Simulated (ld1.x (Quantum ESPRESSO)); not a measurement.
**Pseudopotential generation for P: PAW, PBEsol**

Task: generate the file, and judge it by its errors in other configurations, its logarithmic derivatives, its ghosts and its cutoff.

The numbers are computed with ld1.x (Quantum ESPRESSO) 7.5 (PBEsol, scalar-relativistic, spin-unpolarised reference atom).

## Step 1: The design

Typed settings, in words:

| Quantity | Value |
| --- | --- |
| element | phosphorus (P, Z = 15) |
| type | PAW |
| frozen core | [Ne] |
| valence charge | 5 |
| reference configuration | 3s2 3p3 |
| partial waves | 3s (bound): rcut 1.05, rcutus 1.30 bohr; 3s channel at 3.05 Ry: rcut 1.05, rcutus 1.30 bohr; 3p (bound): rcut 1.75, rcutus 2.10 bohr; 3p channel at 1.2 Ry: rcut 1.75, rcutus 2.10 bohr; 3d channel at 0.05 Ry: rc 1.80 bohr |
| local potential | the d channel |
| core correction | Bessel-smoothed model core, default radius (core density twice the valence density) |
| augmentation charge | PSQ, inside the norm-conserving radii |

The outer shells as boxes (Hund's rule for the drawing; the calculation is spin-unpolarised):

```
[Ne] core
3s [↑↓]
3p [↑ ][↑ ][↑ ]
```

An earlier all-electron run gives the scale for the radii.

All-electron outer shells of the reference configuration (PBEsol, scalar-relativistic, ld1.x):

```
shell  level (eV)  outermost node (bohr)  outermost maximum (bohr)
   2s     -173.57                   0.14                      0.42
   2p     -124.33                      –                      0.36
   3s      -13.92                   0.66                      1.58
   3p       -5.48                   0.64                      1.83
```

## Step 2: Generation

Input file P.in:

```
 &input
   title='P', zed=15., rel=1, dft='PBESOL', iswitch=3,
   config='[Ne] 3s2 3p3 3d-2',
   nld=3, rlderiv=2.30, eminld=-3.0, emaxld=5.0, deld=0.02
 /
 &inputp
   pseudotype=3, lpaw=.true., tm=.true., lloc=2,
   nlcc=.true., new_core_ps=.true.,
   which_augfun='PSQ', rmatch_augfun_nc=.true.,
   file_pseudopw='P.UPF', file_wfcaegen='ae.wfc', file_wfcncgen='nc.wfc', file_beta='beta', file_chi='chi', file_wfcusgen='us.wfc'
 /
5
3S  1  0   2.00   0.00  1.05  1.30  0.0
3S  1  0   0.00   3.05  1.05  1.30  0.0
3P  2  1   3.00   0.00  1.75  2.10  0.0
3P  2  1   0.00   1.20  1.75  2.10  0.0
3D  3  2  -2.00   0.05  1.80  1.80  0.0
 &test
   configts(1)='3s2 3p3'
 /
```

Started as:

```console
$ ld1.x < P.in > P.out
```

Output in P.out (without the banner and most projector matrices):

```text
     Program LD1 v.7.5
     --------------------------- All-electron run ----------------------------

     P
     scalar relativistic calculation

     atomic number is 15.00
     dft =PBESOL   lsd =0 sic =0 latt =0  beta=0.20 tr2=1.0E-14
     Exchange-correlation= PBESOL
                           (   1   4  10   8   0   0   0)
     mesh =1147 r(mesh) = 101.18493 a.u. xmin = -7.00 dx = 0.01250
     1 Ry =  13.60569312 eV, c = 137.03599908

     n l     nl                  e(Ry)          e(Ha)          e(eV)
     1 0     1S 1( 2.00)      -152.8972       -76.4486     -2080.2726
     2 0     2S 1( 2.00)       -12.7571        -6.3785      -173.5690
     2 1     2P 1( 6.00)        -9.1382        -4.5691      -124.3309
     3 0     3S 1( 2.00)        -1.0229        -0.5114       -13.9170
     3 1     3P 1( 3.00)        -0.4027        -0.2014        -5.4796

     final scf error:  1.2E-15 reached in  22 iterations

     Etot =    -682.627528 Ry,    -341.313764 Ha,   -9287.620662 eV

     Ekin =     684.620664 Ry,     342.310332 Ha,    9314.738661 eV
     Encl =   -1629.358797 Ry,    -814.679399 Ha,  -22168.555779 eV
     Eh   =     306.879675 Ry,     153.439837 Ha,    4175.310678 eV
     Exc  =     -44.769070 Ry,     -22.384535 Ha,    -609.114222 eV

     normalization and overlap integrals

     s(1S/1S) =  1.000000  <r> =   0.1037  <r2> =    0.0145  r(max) =   0.0675
     s(2S/2S) =  1.000000  <r> =   0.5205  <r2> =    0.3231  r(max) =   0.4187
     s(2P/2P) =  1.000000  <r> =   0.4857  <r2> =    0.2962  r(max) =   0.3559
     s(3S/3S) =  1.000000  <r> =   1.8976  <r2> =    4.1944  r(max) =   1.5753
     s(3P/3P) =  1.000000  <r> =   2.3706  <r2> =    6.7667  r(max) =   1.8302

     ------------------------ End of All-electron run ------------------------

     --------------------- Generating PAW atomic setup --------------------

      Generating local pot.: lloc=2, matching radius rcloc =   1.8000

      Computing core charge for nlcc:

       r > 0.99 : true rho core
      Core charge pseudized with two Bessel functions
      Integrated core pseudo-charge :   4.51
      Wfc-us  3S rcutus= 1.306  Estimated cut-off energy=    24.32 Ry
      Wfc-us  3S rcutus= 1.306  Estimated cut-off energy=    30.26 Ry
      Wfc-us  3P rcutus= 2.100  Estimated cut-off energy=    17.31 Ry
      Wfc-us  3P rcutus= 2.100  Estimated cut-off energy=    23.24 Ry

     Required augmentation: PSQ   radius:    2.100000

     Q pseudized with Bessel functions
     Expected ecutrho=     173.6031 due to l1=  0   l2=  1

     Estimated PAW energy =  -53.926860 Ryd

     The PAW screened D coefficients
     0.73239     1.08340     0.00000     0.00000
     1.08340     1.55158     0.00000     0.00000
     0.00000     0.00000     0.57032     0.56104
     0.00000     0.00000     0.56104     0.56804

     The PAW descreened D coefficients (US)
     1.03694     1.31309     0.00000     0.00000
     1.31309     1.64549     0.00000     0.00000
     0.00000     0.00000     0.36713     0.33956
     0.00000     0.00000     0.33956     0.32904

     ------------------- End of pseudopotential generation -------------------

     [... the all-electron block is printed once more ...]


     Computing logarithmic derivative in   2.30647
     Computing logarithmic derivative in   2.30647
     Computing the partial wave expansion
     R is outside the sphere for l=    0 j= 0.00
     R is outside the sphere for l=    0 j= 0.00
     R is outside the sphere for l=    1 j= 0.00
     R is outside the sphere for l=    1 j= 0.00
       no projector for channel:   2

     ---------------------- Testing the pseudopotential ----------------------

     P
     scalar relativistic calculation

     atomic number is 15.00   valence charge is  5.00
     dft = SLA  PW   PSX  PSC   lsd =0 sic =0 latt =0  beta=0.20 tr2=1.0E-14
     mesh =1147 r(mesh) = 101.18493 xmin = -7.00 dx = 0.01250

     n l     nl             e AE (Ry)        e PS (Ry)    De AE-PS (Ry)
     1 0     3S   1( 2.00)       -1.02288       -1.02289        0.00001
     2 1     3P   1( 3.00)       -0.40274       -0.40275        0.00000

     eps = 5.8E-15  iter =  3

     Etot =    -682.627528 Ry,    -341.313764 Ha,   -9287.620662 eV
     Etotps =   -53.926874 Ry,     -26.963437 Ha,    -733.712496 eV

     Ekin =      17.151295 Ry,       8.575647 Ha,     233.355252 eV
     Encl =     -36.747846 Ry,     -18.373923 Ha,    -499.979918 eV
     Ehrt =      10.438745 Ry,       5.219373 Ha,     142.026367 eV
     Ecxc =     -44.769068 Ry,     -22.384534 Ha,    -609.114197 eV
     (Ecc =      -8.566744 Ry,      -4.283372 Ha,    -116.556484 eV)

     ---------------------- End of pseudopotential test ----------------------
```

Run time: 2 s. Hardware: 1 thread of Neoverse-V1, shared host. (Generation and the later configuration tests together.)

All-electron and pseudo partial waves u(r) = r·R(r), from the program's wave files:

```tsv
r (bohr)	3p AE	3p PS	3s AE	3s PS
0.105	-0.1394	0.0080	0.1046	0.0067
0.210	-0.2706	0.0317	-0.2113	0.0195
0.315	-0.2942	0.0697	-0.3664	0.0440
0.420	-0.2365	0.1197	-0.3452	0.0838
0.525	-0.1338	0.1791	-0.2177	0.1405
0.630	-0.0128	0.2447	-0.0438	0.2134
0.735	0.1101	0.3131	0.1379	0.2993
0.840	0.2253	0.3811	0.3057	0.3932
0.945	0.3281	0.4457	0.4495	0.4889
1.050	0.4168	0.5044	0.5660	0.5794
1.155	0.4911	0.5556	0.6557	0.6583
1.260	0.5514	0.5979	0.7203	0.7204
1.365	0.5984	0.6311	0.7623	0.7623
1.470	0.6331	0.6553	0.7851	0.7851
1.575	0.6572	0.6712	0.7919	0.7919
1.680	0.6719	0.6797	0.7857	0.7857
1.785	0.6786	0.6823	0.7694	0.7694
1.890	0.6786	0.6798	0.7454	0.7454
1.995	0.6730	0.6732	0.7159	0.7159
2.100	0.6630	0.6630	0.6824	0.6824
2.205	0.6493	0.6493	0.6464	0.6464
2.310	0.6327	0.6327	0.6090	0.6090
2.415	0.6139	0.6139	0.5712	0.5712
2.520	0.5936	0.5936	0.5336	0.5336
2.625	0.5720	0.5720	0.4968	0.4968
2.730	0.5497	0.5497	0.4610	0.4610
```

## Step 3: Testing the new file in other configurations

Input file P.test.in:

```
 &input
   title='P', zed=15., rel=1, dft='PBESOL', iswitch=2,
   config='[Ne] 3s2 3p3 3d-2'
 /
 &test
   file_pseudo='P.UPF', nconf=8,
   configts(1)='3s2 3p3',
   configts(2)='3s2 3p2',
   configts(3)='3s2 3p1',
   configts(4)='3s2 3p0',
   configts(5)='3s2 3p2.5',
   configts(6)='3s1 3p3',
   configts(7)='3s1 3p0',
   configts(8)='3s0 3p5'
 /
```

Started as:

```console
$ ld1.x < P.test.in > P.test.out
```

P.test.out, the pseudopotential blocks:

```text
     ---------------------- Testing the pseudopotential ----------------------

     P
     scalar relativistic calculation

     atomic number is 15.00   valence charge is  5.00
     dft =SLA  PW   PSX  PSC   lsd =0 sic =0 latt =0  beta=0.20 tr2=1.0E-14
     mesh =1147 r(mesh) = 101.18493 xmin = -7.00 dx = 0.01250

     n l     nl             e AE (Ry)        e PS (Ry)    De AE-PS (Ry)
     1 0     3S   1( 2.00)       -1.02288       -1.02289        0.00001
     2 1     3P   1( 3.00)       -0.40274       -0.40275        0.00000

     eps = 5.7E-15  iter =  3

     Etot =    -682.627529 Ry,    -341.313765 Ha,   -9287.620682 eV
     Etotps =   -53.926874 Ry,     -26.963437 Ha,    -733.712496 eV

     Ekin =      17.151295 Ry,       8.575647 Ha,     233.355252 eV
     Encl =     -36.747846 Ry,     -18.373923 Ha,    -499.979918 eV
     Ehrt =      10.438745 Ry,       5.219373 Ha,     142.026367 eV
     Ecxc =     -44.769068 Ry,     -22.384534 Ha,    -609.114197 eV
     (Ecc =      -8.566744 Ry,      -4.283372 Ha,    -116.556484 eV)

     ---------------------- End of pseudopotential test ----------------------

     ---------------------- Testing the pseudopotential ----------------------

     P
     [...]
     n l     nl             e AE (Ry)        e PS (Ry)    De AE-PS (Ry)
     1 0     3S   1( 2.00)       -1.70722       -1.70747        0.00025
     2 1     3P   1( 2.00)       -1.04225       -1.04241        0.00017

     eps = 6.3E-15  iter = 10

     Etot =    -681.914725 Ry,    -340.957363 Ha,   -9277.922487 eV
     Etotps =   -53.213975 Ry,     -26.606987 Ha,    -724.013010 eV
     dEtot_ae =       0.712804 Ry
     dEtot_ps =       0.712899 Ry,   Delta E=      -0.000095 Ry

     [...]
     ---------------------- End of pseudopotential test ----------------------

     ---------------------- Testing the pseudopotential ----------------------

     P
     [...]
     n l     nl             e AE (Ry)        e PS (Ry)    De AE-PS (Ry)
     1 0     3S   1( 2.00)       -2.49135       -2.49268        0.00133
     2 1     3P   1( 1.00)       -1.78162       -1.78274        0.00111

     eps = 7.6E-15  iter =  9

     Etot =    -680.510043 Ry,    -340.255022 Ha,   -9258.810817 eV
     Etotps =   -51.808679 Ry,     -25.904339 Ha,    -704.892985 eV
     dEtot_ae =       2.117486 Ry
     dEtot_ps =       2.118195 Ry,   Delta E=      -0.000709 Ry

     [...]
     ---------------------- End of pseudopotential test ----------------------

     ---------------------- Testing the pseudopotential ----------------------

     P
     [...]
     n l     nl             e AE (Ry)        e PS (Ry)    De AE-PS (Ry)
     1 0     3S   1( 2.00)       -3.34810       -3.35263        0.00453
     2 1     3P   1( 0.00)       -2.59566       -2.59983        0.00417

     eps = 1.3E-15  iter =  7

     Etot =    -678.326721 Ry,    -339.163360 Ha,   -9229.105201 eV
     Etotps =   -49.622868 Ry,     -24.811434 Ha,    -675.153509 eV
     dEtot_ae =       4.300809 Ry
     dEtot_ps =       4.304006 Ry,   Delta E=      -0.003198 Ry

     [...]
     ---------------------- End of pseudopotential test ----------------------

     ---------------------- Testing the pseudopotential ----------------------

     P
     [...]
     n l     nl             e AE (Ry)        e PS (Ry)    De AE-PS (Ry)
     1 0     3S   1( 2.00)       -1.35038       -1.35045        0.00007
     2 1     3P   1( 2.50)       -0.70803       -0.70807        0.00004

     eps = 9.6E-15  iter =  8

     Etot =    -682.351167 Ry,    -341.175584 Ha,   -9283.860587 eV
     Etotps =   -53.650487 Ry,     -26.825244 Ha,    -729.952067 eV
     dEtot_ae =       0.276362 Ry
     dEtot_ps =       0.276386 Ry,   Delta E=      -0.000024 Ry

     [...]
     ---------------------- End of pseudopotential test ----------------------

     ---------------------- Testing the pseudopotential ----------------------

     P
     [...]
     n l     nl             e AE (Ry)        e PS (Ry)    De AE-PS (Ry)
     1 0     3S   1( 1.00)       -1.75782       -1.75814        0.00032
     2 1     3P   1( 3.00)       -1.08595       -1.08620        0.00025

     eps = 8.6E-15  iter = 11

     Etot =    -681.246262 Ry,    -340.623131 Ha,   -9268.827582 eV
     Etotps =   -52.545416 Ry,     -26.272708 Ha,    -714.916809 eV
     dEtot_ae =       1.381267 Ry
     dEtot_ps =       1.381458 Ry,   Delta E=      -0.000190 Ry

     [...]
     ---------------------- End of pseudopotential test ----------------------

     ---------------------- Testing the pseudopotential ----------------------

     P
     [...]
     n l     nl             e AE (Ry)        e PS (Ry)    De AE-PS (Ry)
     1 0     3S   1( 1.00)       -4.28485       -4.29639        0.01154  !
     2 1     3P   1( 0.00)       -3.49234       -3.50433        0.01199  !

     eps = 1.5E-15  iter =  7

     Etot =    -674.511190 Ry,    -337.255595 Ha,   -9177.192253 eV
     Etotps =   -45.799548 Ry,     -22.899774 Ha,    -623.134602 eV
     dEtot_ae =       8.116340 Ry
     dEtot_ps =       8.127325 Ry,   Delta E=      -0.010986 Ry

     [...]
     ---------------------- End of pseudopotential test ----------------------

     ---------------------- Testing the pseudopotential ----------------------

     P
     [...]
     n l     nl             e AE (Ry)        e PS (Ry)    De AE-PS (Ry)
     1 0     3S   1( 0.00)       -1.12217       -1.12215       -0.00002
     2 1     3P   1( 5.00)       -0.48235       -0.48242        0.00006

     eps = 9.1E-15  iter =  6

     Etot =    -681.366871 Ry,    -340.683435 Ha,   -9270.468547 eV
     Etotps =   -52.666184 Ry,     -26.333092 Ha,    -716.559943 eV
     dEtot_ae =       1.260659 Ry
     dEtot_ps =       1.260689 Ry,   Delta E=      -0.000031 Ry

     [...]
     ---------------------- End of pseudopotential test ----------------------
```

Excitation and ionisation energies from 3s2 3p3, with the error of the potential. The frozen-core shift comes from a second all-electron run, not shown, with the core orbitals held at their reference shape; it is that run's ΔE less the relaxed one.

| valence configuration | charge | ΔE all-electron (eV) | error AE − PS (meV) | frozen-core shift (meV) |
| --- | --- | --- | --- | --- |
| 3s2 3p2 | +1 | 9.698 | -1.3 | +1.2 |
| 3s2 3p1 | +2 | 28.810 | -9.6 | +10 |
| 3s2 3p0 | +3 | 58.515 | -44 | +45 |
| 3s2 3p2.5 | +0.5 | 3.760 | -0.3 | +0.2 |
| 3s1 3p3 | +1 | 18.793 | -2.6 | +3.0 |
| 3s1 3p0 | +4 | 110.428 | -149 | +151 |
| 3s0 3p5 | 0 | 17.152 | -0.4 | +2.4 |

## Step 4: Does it scatter like the atom?

Taken from the files of the generation run. The phase is arctan(r·u′/u) with u = r·R, unwrapped, with energies in Ry. A pole is an energy at which the radial function vanishes at the test radius. The pseudo phase is shifted by a multiple of π to meet the all-electron one at the reference energy. Levels narrower than the energy grid can be missing from the poles. The last column is the largest difference on the grid between −1 and +1 Ry.

| channel | radius (bohr) | reference (Ry) | poles AE | poles PS | window around the reference with phases within 0.05 rad (Ry) | largest difference near zero (rad) |
| --- | --- | --- | --- | --- | --- | --- |
| s | 2.31 | -1.02 | 0.17 | 0.17 | the whole range | 0.000 |
| p | 2.31 | -0.40 | 1.17 | 1.17 | below 4.3 | 0.000 |
| d | 2.31 | 0.05 | 2.35 | 2.39 | below 4.1 | 0.004 |

Phases (rad) along the scan:

```tsv
E (Ry)	d AE	d PS	s AE	s PS
-3.00	1.326	1.326	1.213	1.213
-2.52	1.305	1.305	1.128	1.128
-2.04	1.277	1.278	0.949	0.949
-1.56	1.240	1.240	0.402	0.402
-1.08	1.184	1.184	-0.831	-0.831
-0.60	1.093	1.093	-1.335	-1.335
-0.12	0.911	0.911	-1.510	-1.510
0.36	0.435	0.435	-1.602	-1.602
0.84	-0.619	-0.615	-1.667	-1.667
1.32	-1.217	-1.212	-1.724	-1.724
1.80	-1.440	-1.435	-1.783	-1.783
2.28	-1.557	-1.550	-1.855	-1.855
2.76	-1.639	-1.630	-1.960	-1.960
3.24	-1.713	-1.698	-2.142	-2.142
3.72	-1.798	-1.771	-2.531	-2.531
4.20	-1.920	-1.867	-3.323	-3.321
4.68	-2.159	-2.024	-3.990	-3.988
```

## Step 5: Cutoff and ghost test in a Bessel basis

This step uses the generator's waves and projectors in a separate script. Basis: spherical Bessel functions vanishing at 20 bohr, q² up to the cutoff; potential fixed at the reference.

All-electron valence levels (Ry): 3s -1.0229, 3p -0.4027. The lowest levels of each channel (Ry) by cutoff; the last column sums, over occupied levels, occupation times the distance from the level at 400 Ry. A positive value at high cutoff is not a bound level.

```tsv
cutoff (Ry)	s #1	s #2	p #1	d #1	f #1	Σ f·Δε (mRy)
8	-6.4244	-0.6533	-0.3881	0.0654	0.1146	783.2
12	-10.8409	-0.9307	-0.4006	0.0653	0.1146	190.8
18	-13.3884	-1.0143	-0.4027	0.0651	0.1146	17.5
21	-13.7190	-1.0203	-0.4027	0.0651	0.1146	5.4
30	-13.9736	-1.0225	-0.4027	0.0650	0.1146	0.9
40	-13.9945	-1.0227	-0.4027	0.0650	0.1146	0.5
400	-14.0155	-1.0229	-0.4028	0.0650	0.1146	0.0
```

The sum stays within 10 mRy from 21 Ry and within 1 mRy from 30 Ry. The sum leaves out empty levels, which can need more. Ghost test: ghost state, bound below the all-electron valence or empty levels of the same l: s at -190.7 eV.

## Step 6: What came out

| quantity | value |
| --- | --- |
| cutoffs for 10 and 1 mRy, occupied levels | 21 Ry and 30 Ry |
| bound ghosts | s at -190.69 eV |
| largest test error (AE − PS) | -149 meV, for 3s1 3p0 |
| largest phase difference near zero energy, channels read | 0.004 rad |
| lowest eigenvalue of the overlap (Bessel basis) | 0.654 (s) |
| density cutoff estimated by the generator | 174 Ry |

In words: It has a bound ghost (s), a state that the atom doesn't have, and that rules the file out. The worst unpolarised test, 3s1 3p0, is off by 149 meV on 110.4 eV; by total energies transferability rates as fair for so large an energy. That test lies far up in energy; among those under 40 eV, nearer to bonding, the largest error is 9.6 meV. Freezing the core accounts for most of it. By its cutoff, 21 Ry for the looser tolerance, it is soft on the atom at that tolerance. The slowest occupied level is 3s: taken alone it needs 25 Ry to come within 1 mRy, against 15 Ry for 3p. Near zero energy the phases of the channels with partial waves agree within 0.004 rad. These are tests on the free atom; a crystal test is still owed.
